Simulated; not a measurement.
# HgPd: one candidate structure, part 3 of 4

Aim: relax HgPd from this start, CoSn type (P6/mmm, No. 191), and see where it ends.

DFT PBE, scalar-relativistic, plane waves, PAW.

## 4. Full relaxation

input.yaml reads:

```yaml
crystal:
  lattice:
    - [5.8884641306, 0.0, 0.0]
    - [-2.9442320653, 5.0995595264, 0.0]
    - [0.0, 0.0, 4.3726542955]
  atoms:
    - { symbol: Hg, position: [0.5, 0.0, 0.0] }
    - { symbol: Hg, position: [0.5, 0.5, 0.0] }
    - { symbol: Hg, position: [0.0, 0.5, 0.0] }
    - { symbol: Pd, position: [0.0, 0.0, 0.0] }
    - { symbol: Pd, position: [0.3333333333, 0.6666666667, 0.5] }
    - { symbol: Pd, position: [0.6666666667, 0.3333333333, 0.5] }
basis:
  ecutwfc: 420
kpoints:
  mp_grid: { grid: [6, 6, 8] }
hamiltonian:
  xc: pbe
scf:
  occupations: { method: gaussian, width: 0.1 }
output:
  forces: true
  stress: true
  eigenvalues: true
relax:
  adjacent_minimum: "off"
  f_tol: 0.01
  max_steps: 80
  cell: { stress_tol: 0.05 }
```

The run is started by

```console
dft run input.yaml --threads 1 --pin off --max-ram 2560MiB --backend cpu --events-out ev --progress --plain --runs-dir out
```

Log:

```text
Warning: RAYON_NUM_THREADS=1 ignored (pool sized by the plan → 1); use --threads N
Engine: dft, aarch64-unknown-linux-gnu
Pseudopotentials: kind: paw
Pseudopotential: Hg, paw, valence charge 20, recommended cutoff 420 eV (normal), Hg.paw
Pseudopotential: Pd, paw, valence charge 18, recommended cutoff 420 eV (normal), Pd.paw
Functional definition: PBE
  parameter kappa = 0.804
  parameter beta = 0.06672455060314922
  exchange = pbe_x(kappa = kappa, mu = beta*pi^2/3)
  correlation = pbe_c(beta = beta)
Crystal: 6 atoms, lattice volume = 131.305 Å³
Basis set: ecut = 420 eV, 2547 PW (Γ), exchange–correlation on 80×80×60 points (8 copies of the dense FFT grid, shifted against one another)
Bands: 69, of which v1, the nominal top of the filled ones, is band 57 counted from 1 (56 counted from 0)
Symmetry: 24 space group operations
Space group: P6/mmm (ITA 191), of the structure as read, at distance tolerance 5.1e-5 Å
k-points: 35 of 288
Non-local potential: Hg, projectors of the file, l = 0: 3, l = 1: 2, l = 2: 2, l = 3: 1
Non-local potential: Pd, projectors of the file, l = 0: 2, l = 1: 2, l = 2: 2, l = 3: 1
PAW form: soft (Blöchl's): semilocal exchange-correlation on the pseudo side does not see the compensation charge
PAW one-centre angular grid: Hg, 590 points (default); XC on 64 Gauss nodes
PAW one-centre angular grid: Pd, 590 points (default); XC on 64 Gauss nodes
Initial density: superposition of atomic densities (neutral atoms: chi_scale 0, normalization atom), corrected by the library's trained network
Initial wavefunctions: pseudopotential atomic-orbital guess
Functional: x = pbe(κ = 0.804, μ = 0.2195149727645171), c = pbe(β = 0.06672455060314922)
SCF iter   1: F=—  HF=-62357.843309 eV  |F-HF|=—  |Δ(HF+E_count)|=         —  Δρ=2.98e-3  dr2=1.13e-2  ethr=1.77e-3  ⟨swp⟩=5.8  Hψ=8756  notcnv=0  defer=28
preconditioner: auto → LDOS  [insulator: Δε(μ)=0.197 eV  Ē_g=9.914 eV  σ=0.100 eV  W_gap=0.50  n_scr=44 (ndim 8)  ℏωp=26.3 eV  f_vac=0.092  D(μ)=1.34/eV (n_scr^D=6)  ε∞_Penn≈8.1  β→1.0]
SCF iter   2: F=—  HF=-62357.847459 eV  |F-HF|=—  |Δ(HF+E_count)|=   4.15e-3  Δρ=3.39e-3  dr2=2.06e-2  ethr=9.89e-6  ⟨swp⟩=2.0  Hψ=4269  notcnv=0  defer=62
SCF iter   3: F=—  HF=-62357.844406 eV  |F-HF|=—  |Δ(HF+E_count)|=   3.05e-3  Δρ=9.90e-4  dr2=1.35e-3  ethr=9.89e-6  ⟨swp⟩=2.0  Hψ=3685  notcnv=0  defer=62
SCF iter   4: F=—  HF=-62357.844139 eV  |F-HF|=—  |Δ(HF+E_count)|=   2.67e-4  Δρ=2.25e-4  dr2=6.24e-5  ethr=1.18e-6  ⟨swp⟩=2.0  Hψ=3677  notcnv=0  defer=62
SCF iter   5: F=—  HF=-62357.844129 eV  |F-HF|=—  |Δ(HF+E_count)|=   1.04e-5  Δρ=6.64e-5  dr2=6.17e-6  ethr=5.47e-8  ⟨swp⟩=2.0  Hψ=3972  notcnv=0  defer=62
SCF iter   6: F=—  HF=-62357.844128 eV  |F-HF|=—  |Δ(HF+E_count)|=   3.14e-7  Δρ=1.50e-5  dr2=2.86e-7  ethr=5.41e-9  ⟨swp⟩=2.0  Hψ=3183  notcnv=0  defer=62
SCF iter   7: F=-62357.844128 eV  HF=-62357.844128 eV  |F-HF|=5.78e-9  |Δ(HF+E_count)|=   4.92e-8  Δρ=3.42e-6  dr2=1.48e-8  ethr=8.77e-11  ⟨swp⟩=9.5  Hψ=10416  notcnv=0
SCF 1 converged in 7 iterations: F = -62357.844128 eV  dr2 = 1.48e-8
relax step   1: F+E_penalty+E_count = -62357.84412847 eV  Δ(F+E_penalty+E_count) = +0.000e0 eV  max|allowed force component| = 9.686e-18 eV/Å  Δτ_max = 0.0000 Å  P = +0.351 GPa  Ω = 131.305 Å³  (7 SCF iters, dr2 threshold 1.00e-7 eV, accepted)
Crystal: 6 atoms, lattice volume = 132.477 Å³
Basis set: ecut = 420 eV, 2559 PW (Γ), exchange–correlation on 80×80×60 points (8 copies of the dense FFT grid, shifted against one another)
Initial density: handed on by an earlier stage of this run
Initial wavefunctions: those handed on with the density
iter 1 solved again at ethr=1.28e-6 eV; its pass at ethr=3.10e-3 eV (dr2=1.46e-3 eV) is discarded
SCF iter   1: F=—  HF=-62357.844993 eV  |F-HF|=—  |Δ(HF+E_count)|=         —  Δρ=8.72e-4  dr2=1.45e-3  ethr=1.28e-6  ⟨swp⟩=2.0  Hψ=11301  notcnv=0
preconditioner: auto → LDOS  [metal: Δε(μ)=0.196 eV  Ē_g=9.855 eV  σ=0.100 eV  W_gap=0.50  n_scr=44 (ndim 8)  ℏωp=26.2 eV  f_vac=0.093  D(μ)=1.34/eV (n_scr^D=6)  β→1.0]
SCF iter   2: F=—  HF=-62357.845406 eV  |F-HF|=—  |Δ(HF+E_count)|=   4.13e-4  Δρ=1.53e-3  dr2=3.46e-3  ethr=1.27e-6  ⟨swp⟩=2.0  Hψ=4234  notcnv=0  recentre
SCF iter   3: F=—  HF=-62357.844723 eV  |F-HF|=—  |Δ(HF+E_count)|=   6.82e-4  Δρ=2.56e-4  dr2=1.27e-4  ethr=1.27e-6  ⟨swp⟩=2.0  Hψ=3897  notcnv=0
SCF iter   4: F=—  HF=-62357.844697 eV  |F-HF|=—  |Δ(HF+E_count)|=   2.64e-5  Δρ=4.83e-5  dr2=3.47e-6  ethr=1.12e-7  ⟨swp⟩=2.0  Hψ=2930  notcnv=0
SCF iter   5: F=-62357.844697 eV  HF=-62357.844697 eV  |F-HF|=6.14e-8  |Δ(HF+E_count)|=   3.50e-7  Δρ=1.02e-5  dr2=5.61e-8  ethr=5.08e-10  ⟨swp⟩=5.3  Hψ=9394  notcnv=0
SCF 2 converged in 5 iterations: F = -62357.844697 eV  dr2 = 5.61e-8
relax step   2: F+E_penalty+E_count = -62357.84469676 eV  Δ(F+E_penalty+E_count) = -5.683e-4 eV  max|allowed force component| = 9.252e-18 eV/Å  Δτ_max = 0.0000 Å  P = -0.300 GPa  Ω = 132.477 Å³  energy of the carried Pulay correction = -3.599e-4 eV  (5 SCF iters, dr2 threshold 5.79e-7 eV, accepted)
Crystal: 6 atoms, lattice volume = 132.021 Å³
iter 1 solved again at ethr=1.28e-7 eV; its pass at ethr=3.10e-3 eV (dr2=1.46e-4 eV) is discarded
SCF iter   1: F=—  HF=-62357.845354 eV  |F-HF|=—  |Δ(HF+E_count)|=         —  Δρ=3.24e-4  dr2=2.09e-4  ethr=1.28e-7  ⟨swp⟩=2.0  Hψ=9087  notcnv=0
preconditioner: auto → LDOS  [metal: Δε(μ)=0.196 eV  Ē_g=9.871 eV  σ=0.100 eV  W_gap=0.50  n_scr=44 (ndim 8)  ℏωp=26.3 eV  f_vac=0.093  D(μ)=1.34/eV (n_scr^D=6)  β→1.0]
SCF iter   2: F=—  HF=-62357.845422 eV  |F-HF|=—  |Δ(HF+E_count)|=   6.85e-5  Δρ=6.11e-4  dr2=5.68e-4  ethr=1.28e-7  ⟨swp⟩=2.1  Hψ=4311  notcnv=0
SCF iter   3: F=—  HF=-62357.845311 eV  |F-HF|=—  |Δ(HF+E_count)|=   1.11e-4  Δρ=8.52e-5  dr2=9.75e-6  ethr=1.28e-7  ⟨swp⟩=2.0  Hψ=4303  notcnv=0
SCF iter   4: F=—  HF=-62357.845309 eV  |F-HF|=—  |Δ(HF+E_count)|=   1.94e-6  Δρ=2.04e-5  dr2=6.14e-7  ethr=8.55e-9  ⟨swp⟩=2.1  Hψ=3101  notcnv=0
SCF iter   5: F=-62357.845309 eV  HF=-62357.845309 eV  |F-HF|=2.63e-9  |Δ(HF+E_count)|=   1.34e-7  Δρ=2.34e-6  dr2=3.79e-9  ethr=3.04e-10  ⟨swp⟩=4.8  Hψ=8512  notcnv=0
SCF 3 converged in 5 iterations: F = -62357.845309 eV  dr2 = 3.79e-9
relax step   3: F+E_penalty+E_count = -62357.84530853 eV  Δ(F+E_penalty+E_count) = -6.118e-4 eV  max|allowed force component| = 9.686e-18 eV/Å  Δτ_max = 0.0000 Å  P = -0.029 GPa  Ω = 132.021 Å³  energy of the carried Pulay correction = -2.152e-4 eV  (5 SCF iters, dr2 threshold 3.46e-7 eV, accepted)
Crystal: 6 atoms, lattice volume = 131.985 Å³
iter 1 solved again at ethr=6.87e-9 eV; its pass at ethr=3.10e-3 eV (dr2=7.84e-6 eV) is discarded
SCF iter   1: F=—  HF=-62357.845338 eV  |F-HF|=—  |Δ(HF+E_count)|=         —  Δρ=4.28e-5  dr2=2.57e-6  ethr=6.87e-9  ⟨swp⟩=3.0  Hψ=10044  notcnv=0
preconditioner: auto → LDOS  [metal: Δε(μ)=0.198 eV  Ē_g=9.874 eV  σ=0.100 eV  W_gap=0.50  n_scr=44 (ndim 8)  ℏωp=26.3 eV  f_vac=0.093  D(μ)=1.34/eV (n_scr^D=6)  β→1.0]
SCF iter   2: F=—  HF=-62357.845338 eV  |F-HF|=—  |Δ(HF+E_count)|=   8.51e-7  Δρ=6.33e-5  dr2=6.56e-6  ethr=2.25e-9  ⟨swp⟩=2.0  Hψ=4304  notcnv=0
SCF iter   3: F=—  HF=-62357.845337 eV  |F-HF|=—  |Δ(HF+E_count)|=   1.13e-6  Δρ=1.51e-5  dr2=3.18e-7  ethr=2.25e-9  ⟨swp⟩=2.0  Hψ=4302  notcnv=0
SCF iter   4: F=—  HF=-62357.845336 eV  |F-HF|=—  |Δ(HF+E_count)|=   6.26e-8  Δρ=2.92e-6  dr2=1.17e-8  ethr=2.79e-10  ⟨swp⟩=2.0  Hψ=2945  notcnv=0
SCF iter   5: F=-62357.845336 eV  HF=-62357.845336 eV  |F-HF|=7.20e-10  |Δ(HF+E_count)|=   1.77e-9  Δρ=7.35e-7  dr2=8.53e-10  ethr=9.95e-12  ⟨swp⟩=4.1  Hψ=7203  notcnv=0
SCF 4 converged in 5 iterations: F = -62357.845336 eV  dr2 = 8.53e-10
relax step   4: F+E_penalty+E_count = -62357.84533644 eV  Δ(F+E_penalty+E_count) = -2.791e-5 eV  max|allowed force component| = 8.963e-18 eV/Å  Δτ_max = 0.0000 Å  P = +0.000 GPa  Ω = 131.985 Å³  energy of the carried Pulay correction = -2.020e-4 eV  (5 SCF iters, dr2 threshold 1.13e-8 eV, accepted)
Initial wavefunctions: pseudopotential atomic-orbital guess (no wavefunctions were taken with the density)
iter 1 solved again at ethr=6.80e-8 eV; its pass at ethr=3.10e-3 eV (dr2=7.75e-5 eV) is discarded
SCF iter   1: F=—  HF=-62357.845211 eV  |F-HF|=—  |Δ(HF+E_count)|=         —  Δρ=1.43e-4  dr2=6.13e-7  ethr=6.80e-8  ⟨swp⟩=3.5  Hψ=14930  notcnv=0
SCF iter   2: F=—  HF=-62357.845536 eV  |F-HF|=—  |Δ(HF+E_count)|=   3.25e-4  Δρ=3.90e-6  dr2=2.14e-8  ethr=5.38e-10  ⟨swp⟩=2.0  Hψ=3490  notcnv=0
SCF iter   3: F=—  HF=-62357.845536 eV  |F-HF|=—  |Δ(HF+E_count)|=   1.30e-9  Δρ=3.68e-6  dr2=1.97e-8  ethr=1.88e-11  ⟨swp⟩=2.1  Hψ=3942  notcnv=0
SCF iter   4: F=—  HF=-62357.845536 eV  |F-HF|=—  |Δ(HF+E_count)|=   3.74e-9  Δρ=6.21e-7  dr2=3.24e-10  ethr=1.73e-11  ⟨swp⟩=2.3  Hψ=3231  notcnv=0
SCF iter   5: F=—  HF=-62357.845536 eV  |F-HF|=—  |Δ(HF+E_count)|=  3.06e-10  Δρ=2.24e-7  dr2=6.83e-11  ethr=1.00e-12  ⟨swp⟩=5.6  Hψ=8764  notcnv=0
SCF iter   6: F=-62357.845536 eV  HF=-62357.845536 eV  |F-HF|=3.64e-11  |Δ(HF+E_count)|=  4.37e-11  Δρ=8.11e-8  dr2=8.63e-12  ethr=1.00e-12  ⟨swp⟩=4.0  Hψ=7386  notcnv=0
SCF 5 converged in 6 iterations: F = -62357.845536 eV  dr2 = 8.63e-12
relax step   5: F+E_penalty+E_count = -62357.84553614 eV  Δ(F+E_penalty+E_count) = -1.997e-4 eV  max|allowed force component| = 8.963e-18 eV/Å  Δτ_max = 0.0000 Å  P = -0.001 GPa  Ω = 131.985 Å³  stress off target by 1.64e-3 GPa  SCF on the basis re-selected at this cell (its energy is not comparable with the rows above)  (6 SCF iters)
basis re-selected at this cell: Δ(F+E_penalty+E_count) = -1.997e-4 eV, ΔP = -0.002 GPa vs the last step (what re-selecting the basis moved, of the pressure what is left beyond the Pulay correction that the steps carried, after the strain that the cell walked since its last selection, with what the two solves' SCF thresholds leave and, on support functions, any second-order correction that the steps lacked; it is no measure of the basis error at this ecutwfc). This SCF's stress stands 1.64e-3 GPa from its target on what of the cell is left free (relax.cell.stress_tol is 5.00e-2 GPa) and its largest allowed force component is 8.96e-18 eV/Å (relax.f_tol is 1.00e-2 eV/Å): within both
SCF converged after 6 iterations
Free energy (F): -62357.845536 eV
Harris-Foulkes:  -62357.845536 eV  (|F-HF|=3.64e-11)
Internal energy: -62357.838853 eV  (E = F + TS)
E sigma→0 (E₀):  -62357.842195 eV
Entropy (-TS):   -0.006683 eV (-1.114 meV/atom)
Fermi energy:    13.859519 eV
--- Per-component energies (eV) ---
  E_band       = -1932.543786
  E_kinetic    = 3356.115507
  E_local      = -15832.873822  (includes V_loc(G=0)·N_el)
  E_nonlocal   = 872.496596
  E_hartree    = 6703.288820
  E_xc         = -1165.479962
  E_vxc        = -1419.242997  (∫ρ·V_xc dr)
  E_paw        = -41086.665611  (= ΣΔE_a)
  E_vpaw       = -2315.620390  (= ΣTr[D̂ρ^β])
  E_aug_tail   = 0.003363  (compensation charges beyond the density's cutoff)
  E_ewald      = -15204.723746
  E_smearing   = -0.006683  (= −TS)
  E_closure    = 0.000000  (closes the sum)
  Σ components = -62357.845536   (vs F -62357.845536, Δ=0.00e0)
--- Forces (eV/Å), atoms counted from 1 ---
  atom   1  Hg     0.00000000    -0.00000000     0.00000000
  atom   2  Hg    -0.00000000    -0.00000000     0.00000000
  atom   3  Hg    -0.00000000    -0.00000000     0.00000000
  atom   4  Pd     0.00000000     0.00000000     0.00000000
  atom   5  Pd    -0.00000000    -0.00000000     0.00000000
  atom   6  Pd     0.00000000     0.00000000     0.00000000
  max |Σ_I F_I| component: 2.44e-29 eV/Å
--- Stress (GPa, compression-positive) ---
       -0.001243       0.000000       0.000000
        0.000000      -0.001243       0.000000
        0.000000       0.000000      -0.001636
  P = ⅓ Tr σ = -0.0014 GPa (-0.014 kbar)
--- Band table (eV; the first three rows and the last of 35) ---
  k-point 0: bands = ["-101.1052", "-101.1026", "-101.1026", "-69.7926", "-69.7915", "-69.2798", "-49.6338", "-49.5754", "-49.5754", "-49.5321", "-49.5245", "-49.5245", "-49.5236", "-49.5236", "-49.5062", "-35.7285", "-35.7283", "-35.4837", "-35.4837", "-35.4710", "-35.4710", "-35.1488", "-35.1488", "-34.8826", "4.4463", "5.8061", "5.8061", "6.0654", "6.1603", "6.4515", "6.4515", "6.5015", "7.0003", "7.0003", "7.3651", "7.3651", "7.3953", "7.3953", "7.5159", "8.3900", "10.0540", "11.2301", "11.2301", "11.2750", "11.2750", "11.7401", "11.7401", "11.7470", "12.4971", "12.4971", "12.6263", "12.6263", "12.6581", "12.7619", "12.7619", "14.3563", "14.4672", "14.4672", "14.6720", "14.6720", "15.1506", "17.0009", "19.6236", "22.7488", "22.8400", "22.8875", "22.8875", "23.2516", "23.2516"]
  k-point 1: bands = ["-101.1052", "-101.1026", "-101.1026", "-69.7926", "-69.7915", "-69.2798", "-49.6339", "-49.5754", "-49.5754", "-49.5320", "-49.5245", "-49.5245", "-49.5236", "-49.5236", "-49.5062", "-35.7287", "-35.7283", "-35.4835", "-35.4835", "-35.4711", "-35.4711", "-35.1488", "-35.1488", "-34.8827", "4.5096", "5.8029", "5.8029", "5.9764", "6.1656", "6.4789", "6.4789", "6.6110", "6.9937", "6.9937", "7.3568", "7.3568", "7.4060", "7.4060", "7.5116", "8.3901", "10.3015", "11.0401", "11.0401", "11.5006", "11.5006", "11.6881", "11.7852", "11.7852", "12.4809", "12.4809", "12.5151", "12.5151", "12.6669", "12.6984", "12.6984", "14.2672", "14.2852", "14.5573", "14.5573", "14.8409", "14.8409", "17.1012", "20.7340", "21.0511", "21.0511", "21.7814", "22.0487", "22.7959", "22.7959"]
  k-point 2: bands = ["-101.1052", "-101.1026", "-101.1026", "-69.7926", "-69.7915", "-69.2798", "-49.6340", "-49.5754", "-49.5754", "-49.5318", "-49.5246", "-49.5246", "-49.5236", "-49.5236", "-49.5062", "-35.7298", "-35.7278", "-35.4832", "-35.4832", "-35.4712", "-35.4712", "-35.1488", "-35.1488", "-34.8828", "4.6635", "5.7863", "5.7929", "5.7929", "6.1776", "6.5404", "6.5404", "6.9381", "6.9801", "6.9801", "7.3500", "7.3500", "7.4355", "7.4355", "7.5012", "8.3903", "10.9014", "10.9014", "10.9514", "11.5096", "11.6766", "11.6766", "11.7810", "11.7810", "12.1874", "12.1874", "12.4252", "12.5962", "12.5962", "12.6910", "12.6910", "13.0697", "14.0370", "14.8667", "14.8667", "15.1591", "15.1591", "17.3410", "19.2499", "19.2499", "20.4324", "20.7527", "21.9764", "21.9764", "22.9876"]
  k-point 34: bands = ["-101.1039", "-101.1039", "-101.1026", "-69.7921", "-69.7921", "-69.2798", "-49.6013", "-49.6013", "-49.5658", "-49.5332", "-49.5282", "-49.5282", "-49.5248", "-49.5185", "-49.5185", "-35.7291", "-35.7291", "-35.4837", "-35.4771", "-35.4771", "-35.4705", "-35.1491", "-35.1491", "-34.8830", "6.1125", "6.1125", "6.1801", "6.2122", "6.2122", "6.7410", "6.7410", "6.7638", "6.9531", "7.0908", "7.0908", "7.1404", "7.1404", "7.2147", "7.4896", "8.5561", "8.5561", "9.2239", "11.3431", "11.3431", "11.5725", "11.8271", "11.8271", "11.9274", "12.1785", "12.1785", "12.3023", "12.3023", "12.5644", "12.5644", "12.6526", "12.6581", "13.8683", "13.8683", "14.0537", "14.8090", "17.2428", "18.7499", "18.7499", "19.8803", "21.6111", "21.6111", "23.3770", "23.3770", "24.5994"]
--- Relaxed structure (4 steps of the walk, 4 accepted, 1 SCFs on fresh bases) ---
  F+E_penalty+E_count = -62357.84553614 eV   max|allowed force component| = 8.963e-18 eV/Å   (the final SCF, on the basis selected at the relaxed cell)
  cell:  # Å, volume = 131.9849 Å³
    - [5.911053921981222, 1.5572301668064291e-34, 0.0]
    - [-2.955526960990611, 5.119122859575379, 0.0]
    - [0.0, 0.0, 4.361781612387283]
  atoms:
    - { symbol: Hg, position: [0.5, 3.758218684700168e-35, 0.0] }
    - { symbol: Hg, position: [0.5, 0.5, 0.0] }
    - { symbol: Hg, position: [0.0, 0.5, 0.0] }
    - { symbol: Pd, position: [5.89584904811575e-36, 4.069252157787881e-36, 0.0] }
    - { symbol: Pd, position: [0.3333333333333333, 0.6666666666666667, 0.5] }
    - { symbol: Pd, position: [0.6666666666666667, 0.3333333333333333, 0.5] }
```

Wall time 1.7 min (1 thread of Arm Neoverse V1, shared host); peak memory 0.53 GiB.

The steps of the relaxation:

```csv
step,E - E(step 1) (eV/cell),largest force component (eV/Å),pressure (GPa),volume (Å³)
1,0.0000,0.0000,0.35,131.30
2,-0.0006,0.0000,-0.30,132.48
3,-0.0012,0.0000,-0.03,132.02
4,-0.0012,0.0000,0.00,131.98
5,-0.0014,0.0000,0.00,131.98
```

Step 1 is the start. Step 5 repeats the geometry before it on a plane-wave basis chosen anew for that cell, so its energy need not be comparable with the rows above.

|  | before | after | change |
| --- | --- | --- | --- |
| a (Å) | 5.888 | 5.911 | +0.4 % |
| b (Å) | 5.888 | 5.911 | +0.4 % |
| c (Å) | 4.373 | 4.362 | -0.2 % |
| volume (Å³/atom) | 21.88 | 22.00 | +0.5 % |
| shortest distance (Å) | 2.769 | 2.769 | 0.0 % |
| space group (0.01 Å) | P6/mmm | P6/mmm | same |

The run keeps the 24 symmetry operations of the start, so it could not have lowered the symmetry.

(Continued in part 4 of 4.)
